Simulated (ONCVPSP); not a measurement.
**Copper: generating and testing an ONCV potential**

Do these settings give a usable potential? It is generated, then checked for transferability, scattering, ghosts and hardness.

Method: ONCVPSP 4.0.1.1 (patched build), PBE, scalar-relativistic.

### 1 The atom and the settings

The settings as typed:

```json
{
 "element": "copper (Cu, Z = 29)",
 "type": "optimised norm-conserving Vanderbilt (ONCV)",
 "frozen core": "[Ne]",
 "valence charge": "19",
 "reference configuration": "3s2 3p6 3d10 4s0.5 4p0.5",
 "partial waves": "3s+4s: rc 1.25 bohr, ncon 4, nbas 8, qcut 12.3 1/bohr, 2 projectors; 3p+4p: rc 1.05 bohr, ncon 4, nbas 7, qcut 13.9 1/bohr, 2 projectors; 3d: rc 0.95 bohr, ncon 4, nbas 9, qcut 19.3 1/bohr, 2 projectors, debl 0.6 Ha",
 "local potential": "polynomial inside 0.85 bohr (lpopt 4, dvloc0 1 Ha)",
 "core correction": "polynomial model core, fcfact 0.55"
}
```

The nodes and maxima of the atom's own shells, from an earlier all-electron run, set the scale for the radii.

All-electron outer shells of the reference configuration (PBE, scalar-relativistic, ld1.x):

| shell | level (eV) | outermost node (bohr) | outermost maximum (bohr) |
| --- | --- | --- | --- |
| 2s | -1063.54 | 0.07 | 0.20 |
| 2p | -918.05 | – | 0.16 |
| 3s | -115.85 | 0.29 | 0.61 |
| 3p | -73.30 | 0.26 | 0.62 |
| 3d | -6.18 | – | 0.60 |
| 4s | -5.42 | 0.89 | 2.24 |
| 4p | -1.27 | 0.97 | 3.47 |

### 2 Generation

Input file Cu.dat:

```
# ATOM AND REFERENCE CONFIGURATION
# atsym  z   nc   nv     iexc    psfile
  Cu 29.00    3    5        4      upf
#
#   n    l    f
    1    0    2.00
    2    0    2.00
    2    1    6.00
    3    0    2.00
    3    1    6.00
    3    2   10.00
    4    0    0.50
    4    1    0.50
#
# PSEUDOPOTENTIAL AND OPTIMIZATION
# lmax
    2
#
#   l,   rc,      ep,       ncon, nbas, qcut
    0    1.25    0.00    4    8   12.30
    1    1.05    0.00    4    7   13.90
    2    0.95    0.00    4    9   19.30
#
# LOCAL POTENTIAL
# lloc, lpopt,  rc(5),   dvloc0
    4    4    0.85    1.00
#
# VANDERBILT-KLEINMAN-BYLANDER PROJECTORs
# l, nproj, debl
    0    2    3.50
    1    2    3.60
    2    2    0.60
#
# MODEL CORE CHARGE
# icmod, fcfact, rcfact
    1    0.55    0.00
#
# LOG DERIVATIVE ANALYSIS
# epsh1, epsh2, depsh
   -6.00    5.00    0.04
#
# OUTPUT GRID
# rlmax, drl
    6.00    0.01
#
# TEST CONFIGURATIONS
# ncnf
    4
# nvcnf
#   n    l    f
    5
    3    0    2.00
    3    1    6.00
    3    2   10.00
    4    0    1.00
    4    1    0.00
#
    5
    3    0    2.00
    3    1    6.00
    3    2   10.00
    4    0    0.00
    4    1    0.00
#
    5
    3    0    2.00
    3    1    6.00
    3    2    9.00
    4    0    0.00
    4    1    0.00
#
    5
    3    0    1.00
    3    1    6.00
    3    2   10.00
    4    0    1.00
    4    1    0.00
#
```

Command:

```
$ oncvpsp.x < Cu.dat > Cu.out
```

Output in Cu.out (without the consistency checks and plot data):

```text
ONCVPSP  (Optimized Norm-Conservinng Vanderbilt PSeudopotential)
scalar-relativistic version 4.0.1.1, modified

#   n    l    f        energy (Ha)
    1    0    2.00    -3.2531653E+02
    2    0    2.00    -3.9084380E+01
    2    1    6.00    -3.3737658E+01
    3    0    2.00    -4.2573495E+00
    3    1    6.00    -2.6936304E+00
    3    2   10.00    -2.2711119E-01
    4    0    0.50    -1.9908346E-01
    4    1    0.50    -4.6691018E-02

Reference configufation results
  iterations    34
  all-electron total energy (Ha)   -1.65477534D+03

Begin loop to  construct optimized pseudo wave functions
and semi-local pseudopoentials for all angular momenta

Calculating optimized projector #   1

 for l=   0

    Fraction of norm inside rc  0.959134
    Optimizing pswf for qcut=  12.28 a_B^-1,  ecut=  75.46 Ha
    Residual kinetic energy error=  2.25D-08 Ha

    Energy error per electron        Cutoff
         Ha          eV             Ha
         0.01000     0.27211       30.21
         0.00100     0.02721       42.31
         0.00010     0.00272       51.60
         0.00001     0.00027       59.10

Calculating optimized projector #   2

 for l=   0

    Fraction of norm inside rc  0.037994
    Optimizing pswf for qcut=  12.28 a_B^-1,  ecut=  75.46 Ha
    Residual kinetic energy error=  1.07D-08 Ha

    Energy error per electron        Cutoff
         Ha          eV             Ha
         0.01000     0.27211        9.68
         0.00100     0.02721       34.27
         0.00010     0.00272       46.76
         0.00001     0.00027       56.40

Calculating optimized projector #   1

 for l=   1

    Fraction of norm inside rc  0.846913
    Optimizing pswf for qcut=  13.90 a_B^-1,  ecut=  96.54 Ha
    Residual kinetic energy error=  6.40D-08 Ha

    Energy error per electron        Cutoff
         Ha          eV             Ha
         0.01000     0.27211       37.06
         0.00100     0.02721       47.32
         0.00010     0.00272       56.65
         0.00001     0.00027       65.09

Calculating optimized projector #   2

 for l=   1

    Fraction of norm inside rc  0.007790
    Optimizing pswf for qcut=  13.90 a_B^-1,  ecut=  96.54 Ha
    Residual kinetic energy error=  2.76D-09 Ha

    Energy error per electron        Cutoff
         Ha          eV             Ha
         0.01000     0.27211       17.64
         0.00100     0.02721       29.71
         0.00010     0.00272       40.46
         0.00001     0.00027       49.65

   Wellstate for l =  2  n =  4
     eigenvalue =   0.3729
     asymptotic potential =   0.8729
     half-point radius =  5.7684

Calculating optimized projector #   1

 for l=   2

    Fraction of norm inside rc  0.564953
    Optimizing pswf for qcut=  19.31 a_B^-1,  ecut= 186.35 Ha
    Residual kinetic energy error=  1.06D-05 Ha

    Energy error per electron        Cutoff
         Ha          eV             Ha
         0.01000     0.27211       99.52
         0.00100     0.02721      121.41
         0.00010     0.00272      140.45
         0.00001     0.00027      226.73

Calculating optimized projector #   2

 for l=   2

    Fraction of norm inside rc  0.046403
    Optimizing pswf for qcut=  19.31 a_B^-1,  ecut= 186.35 Ha
    Residual kinetic energy error=  1.74D-09 Ha

    Energy error per electron        Cutoff
         Ha          eV             Ha
         0.01000     0.27211       74.35
         0.00100     0.02721      101.04
         0.00010     0.00272      123.29
         0.00001     0.00027      141.95

Construct Vanderbilt / Kleinmman-Bylander projectors

B matrix Hermiticity error, ll=   0
   1   2    4.3265E-04

  Orthonormal projector coefficients  1.1556E+01  1.9740E+00

B matrix Hermiticity error, ll=   1
   1   2    1.4383E-04

  Orthonormal projector coefficients -1.4747E+00  9.6419E-01

B matrix Hermiticity error, ll=   2
   1   2    5.2258E-05

  Orthonormal projector coefficients -2.5723E+01 -6.3229E+00

Model core correction analysis
  based on d2Exc/dn_idn_j

d2excae - all-electron derivatives

   -4.315420D-02   -3.977037D-02   -2.688111D-02   -1.176825D-03
   -3.634439D-04
   -3.982657D-02   -3.794209D-02   -2.604655D-02   -1.066253D-03
   -3.358640D-04
   -2.716645D-02   -2.632141D-02   -2.094273D-02   -7.503725D-04
   -2.123677D-04
   -1.392318D-03   -1.332008D-03   -1.045869D-03   -7.696242D-05
   -1.437446D-05
   -3.978162D-04   -3.791860D-04   -2.642548D-04   -1.797398D-05
   -4.732657D-06

d2excps - pseudofunction derivatives with no core correction

   -4.765603D-02   -4.052924D-02   -2.965754D-02   -1.504257D-03
   -4.010099D-04
   -4.058587D-02   -3.861617D-02   -2.885487D-02   -1.109365D-03
   -3.506898D-04
   -2.994320D-02   -2.912957D-02   -2.256824D-02   -8.571828D-04
   -2.526604D-04
   -1.719440D-03   -1.375057D-03   -1.152650D-03   -9.474311D-05
   -1.587017D-05
   -4.353775D-04   -3.939971D-04   -3.045375D-04   -1.946987D-05
   -5.019030D-06

rms 2nd derivative error    1.496055E-03

Polynomial model core charge

d2excps - pseudofunction derivatives with core correction

   -3.883964D-02   -3.766552D-02   -2.811628D-02   -1.029591D-03
   -3.478890D-04
   -3.772150D-02   -3.728799D-02   -2.795631D-02   -9.491934D-04
   -3.247963D-04
   -2.840131D-02   -2.823101D-02   -2.187558D-02   -7.708502D-04
   -2.354990D-04
   -1.245009D-03   -1.214878D-03   -1.066312D-03   -6.949122D-05
   -1.298540D-05
   -3.822439D-04   -3.681023D-04   -2.873748D-04   -1.658505D-05
   -4.540411D-06

rms 2nd derivative error    1.252086E-03

Pseudoatom total energy -197.362146

Diagnostic tests using Vanderbilt-Kleinman-Bylander pseudopotentials
  1 or more projectors used as specified by nproj input data

   l    rcore       rmatch      e in        delta e   norm test  slope test

   0   1.2513936   1.2893886  -4.2573495   0.0000118   1.0002304   1.0002096
   0   1.2513936   1.2893886  -0.1990835   0.0000052   1.0000456   1.0000345

   1   1.0520890   1.0840327  -2.6936304   0.0000063   1.0002066   1.0002363
   1   1.0520890   1.0840327  -0.0466910   0.0000030   1.0001438   1.0001036

   2   0.9503571   0.9792120  -0.2271112  -0.0000009   1.0001445   1.0001408
   2   0.9503571   0.9792120   0.3728888  -0.0000073   1.0002860   1.0002860

 Testing for bound ghosts
   n   l    E NL Schr. Eq   E Basis Diag.   E Cutoff

   1   0       -4.257338       -4.257336    168.80
   2   0       -0.199078       -0.036723    168.80

   2   1       -2.693624       -2.693456    201.53
   3   1       -0.046688        0.553259    201.53

   3   2       -0.227112       -0.195751    490.23

 Testing for highly-localized positive-energy ghosts
       l    <radius>/rc     E Basis Diag.   E Cutoff

Test configuration 0

   n   l     f        eae           eps        diff
   1   0  2.0000 -325.31653246
   2   0  2.0000  -39.08438029
   2   1  6.0000  -33.73765802
   3   0  2.0000   -4.25734952   -4.25733774    1.18D-05
   3   1  6.0000   -2.69363044   -2.69362418    6.26D-06
   3   2 10.0000   -0.22711119   -0.22711213   -9.35D-07
   4   0  0.5000   -0.19908346   -0.19907824    5.22D-06
   4   1  0.5000   -0.04669102   -0.04668804    2.98D-06

    Total energies and differences
      AE_ref= -1.65477534D+03  AE_tst= -1.65477534D+03  dif=  0.00D+00
      PS_ref= -1.97362146D+02  PS_tst= -1.97362146D+02  dif=  5.09D-12
      PSP excitation error= -5.09D-12

Test configuration 1

psatom: WARNING lschvkbb convergence error n,l,iter=   3   2  34
ea(ii),et,emin,emax -1.916994E-01 -2.108694E-01 -2.108694E-01 -2.108694E-01
run_config: WARNING for fully non-local PS atom, stg. 1
 WARNING no output for configuration 2

Test configuration 2

   n   l     f        eae           eps        diff
   1   0  2.0000 -325.59186900
   2   0  2.0000  -39.35290449
   2   1  6.0000  -34.00678728
   3   0  2.0000   -4.53200588   -4.53163870    3.67D-04
   3   1  6.0000   -2.96913099   -2.96888637    2.45D-04
   3   2 10.0000   -0.50194273   -0.50195172   -8.99D-06

    Total energies and differences
      AE_ref= -1.65477534D+03  AE_tst= -1.65454971D+03  dif=  2.26D-01
      PS_ref= -1.97362146D+02  PS_tst= -1.97136536D+02  dif=  2.26D-01
      PSP excitation error=  2.30D-05

Test configuration 3

psatom: WARNING lschvkbb convergence error n,l,iter=   3   1   4
ea(ii),et,emin,emax -5.115013E-02 -5.626515E-02 -5.626515E-02 -5.626515E-02
run_config: WARNING for fully non-local PS atom, stg. 1
 WARNING no output for configuration 4

Test configuration 4

   n   l     f        eae           eps        diff
   1   0  2.0000 -326.01798412
   2   0  2.0000  -39.67182479
   2   1  6.0000  -34.33460097
   3   0  1.0000   -4.80149043   -4.80582591   -4.34D-03
   3   1  6.0000   -3.23221452   -3.23143251    7.82D-04
   3   2 10.0000   -0.72857784   -0.72962276   -1.04D-03
   4   0  1.0000   -0.50270276   -0.50238398    3.19D-04

    Total energies and differences
      AE_ref= -1.65477534D+03  AE_tst= -1.65035718D+03  dif=  4.42D+00
      PS_ref= -1.97362146D+02  PS_tst= -1.92940997D+02  dif=  4.42D+00
      PSP excitation error= -2.99D-03
```

It took 3.1 s on 1 thread of Intel Xeon 6975P-C, shared host.

Partial waves on a coarse radial grid (AE all-electron, PS pseudo):

```tsv
r (bohr)	3d AE	3d PS	3p AE	3p PS
0.062	0.0341	0.0090	-0.4250	0.0355
0.125	0.1652	0.0676	-0.6536	0.1391
0.188	0.3492	0.2002	-0.4605	0.2963
0.250	0.5320	0.3915	-0.0692	0.4833
0.312	0.6886	0.6042	0.3486	0.6795
0.375	0.8108	0.7960	0.7090	0.8661
0.438	0.8957	0.9312	0.9730	1.0218
0.500	0.9462	1.0004	1.1375	1.1333
0.562	0.9700	1.0184	1.2220	1.1992
0.625	0.9729	1.0043	1.2440	1.2209
0.688	0.9604	0.9756	1.2198	1.2035
0.750	0.9377	0.9429	1.1660	1.1566
0.812	0.9081	0.9092	1.0938	1.0894
0.875	0.8738	0.8738	1.0102	1.0086
0.938	0.8371	0.8370	0.9226	0.9222
1.000	0.8001	0.8000	0.8367	0.8365
1.062	0.7631	0.7630	0.7538	0.7536
1.125	0.7261	0.7260	0.6742	0.6740
1.188	0.6902	0.6901	0.6003	0.6002
1.250	0.6561	0.6560	0.5335	0.5334
1.312	0.6235	0.6234	0.4728	0.4727
1.375	0.5919	0.5918	0.4171	0.4170
1.438	0.5619	0.5618	0.3672	0.3671
1.500	0.5338	0.5337	0.3233	0.3232
1.562	0.5072	0.5072	0.2843	0.2842
1.625	0.4817	0.4816	0.2490	0.2490
```

Densities times 4π (e/bohr³); a dash where the program caps the true core:

```tsv
r (bohr)	pseudo valence	true core	model core
0.062	16.62	–	870.1
0.188	40.68	–	588.5
0.312	79.79	152	148.9
0.438	89.93	16.83	16.83
0.562	69.42	1.783	1.783
0.688	44.57	0.1771	0.1771
0.812	26.86	0.01813	0.01813
0.938	15.57	0.001805	0.001805
1.062	9.066	0.0001898	0.0001898
1.188	5.333	1.95e-05	1.95e-05
1.312	3.262	2.128e-06	2.128e-06
1.438	2.055	2.384e-07	2.384e-07
1.562	1.353	0	0
```

### 3 The configuration tests of the same run

2 tests gave no usable energy difference (3s2 3p6 3d10 4s1 4p0; 3s2 3p6 3d9 4s0 4p0).

The tests as a table, with energies relative to 3s2 3p6 3d10 4s0.5 4p0.5.

| valence configuration | charge | ΔE all-electron (eV) | error AE − PS (meV) |
| --- | --- | --- | --- |
| 3s2 3p6 3d10 4s0 4p0 | +1 | 6.140 | +0.6 |
| 3s1 3p6 3d10 4s1 4p0 | +1 | 120.224 | -81 |

### 4 Does it scatter like the atom?

Taken from the files of the generation run. The phase is arctan(r·R′/R) of the radial function R, unwrapped, with energies in Ha. A pole is an energy at which the radial function vanishes at the test radius. The pseudo phase is shifted by a multiple of π to meet the all-electron one at the reference energy. Levels narrower than the energy grid can be missing from the poles. The last column is the largest difference on the grid between −0.5 and +0.5 Ha.

| channel | radius (bohr) | reference (Ha) | poles AE | poles PS | window around the reference with phases within 0.05 rad (Ha) | largest difference near zero (rad) |
| --- | --- | --- | --- | --- | --- | --- |
| s | 1.27 | -0.20 | -3.72 | -3.72 | the whole range | 0.000 |
| p | 1.06 | -0.05 | -0.99 | -0.99 | the whole range | 0.000 |
| d | 0.96 | -0.23 | 2.34 | 2.34 | the whole range | 0.000 |

Phases (rad) along the scan:

```tsv
E (Ha)	s AE	s PS	p AE	p PS
-5.96	1.008	1.008	0.919	0.919
-5.40	0.711	0.711	0.762	0.762
-4.84	-0.377	-0.377	0.488	0.488
-4.28	-1.312	-1.312	0.008	0.008
-3.72	-1.571	-1.571	-0.593	-0.593
-3.16	-1.690	-1.690	-1.022	-1.022
-2.60	-1.768	-1.768	-1.265	-1.265
-2.04	-1.835	-1.835	-1.410	-1.410
-1.48	-1.902	-1.902	-1.507	-1.507
-0.92	-1.980	-1.980	-1.579	-1.579
-0.36	-2.079	-2.079	-1.637	-1.637
0.20	-2.217	-2.217	-1.687	-1.687
0.76	-2.427	-2.427	-1.735	-1.735
1.32	-2.755	-2.755	-1.783	-1.783
1.88	-3.211	-3.211	-1.834	-1.834
2.44	-3.662	-3.662	-1.891	-1.891
3.00	-3.982	-3.982	-1.960	-1.960
3.56	-4.184	-4.184	-2.047	-2.047
4.12	-4.314	-4.315	-2.163	-2.163
4.68	-4.404	-4.404	-2.326	-2.326
```

### 5 Plane-wave cutoff and ghosts

From the same output: the cutoffs (Ha) at which the residual kinetic energy of the hardest occupied pseudo-wave falls to 1 and 0.1 mHa per electron are 121 Ha and 140 Ha.

The program's own ghost test: no bound ghost flagged; no localised positive-energy state flagged.

Cutoff (Ha) at which the first wave of each channel reaches a given error (Ha per electron):

```tsv
error	s	p	d
1.0e-02	30.2	37.1	99.5
3.2e-03	36.8	42.4	111.2
1.0e-03	42.3	47.3	121.4
3.2e-04	47.2	52.4	130.9
1.0e-04	51.6	56.6	140.5
3.2e-05	55.6	61.3	150.2
1.0e-05	59.1	65.1	226.7
```

### 6 What came out

| quantity | value |
| --- | --- |
| cutoffs for 1 and 0.1 mHa per electron, occupied waves | 121 Ha and 140 Ha |
| bound ghosts | none found |
| GHOST(+) flags | none at low energy |
| largest test error (AE − PS) | -81 meV, for 3s1 3p6 3d10 4s1 4p0 (2 tests unsolved) |
| largest phase difference near zero energy, channels read | 0.000 rad |
| rms error of d²Exc/dn², without and with the model core | 1.50 and 1.25 mHa |

What this shows: By total energies transferability is fair where solved: the largest error is 81 meV on 120.2 eV, for 3s1 3p6 3d10 4s1 4p0. That test lies far up in energy; among those under 40 eV, nearer to bonding, the largest error is 0.6 meV. Of the tests 2 gave no usable energy difference, which is a warning in itself. It counts as very hard, with 121 Ha needed at the looser tolerance. At the looser tolerance the 3d wave is the slowest; 3p needs 47 Ha. No bound ghost shows below the valence levels. Near zero energy the phases of the channels with partial waves agree within 0.001 rad.
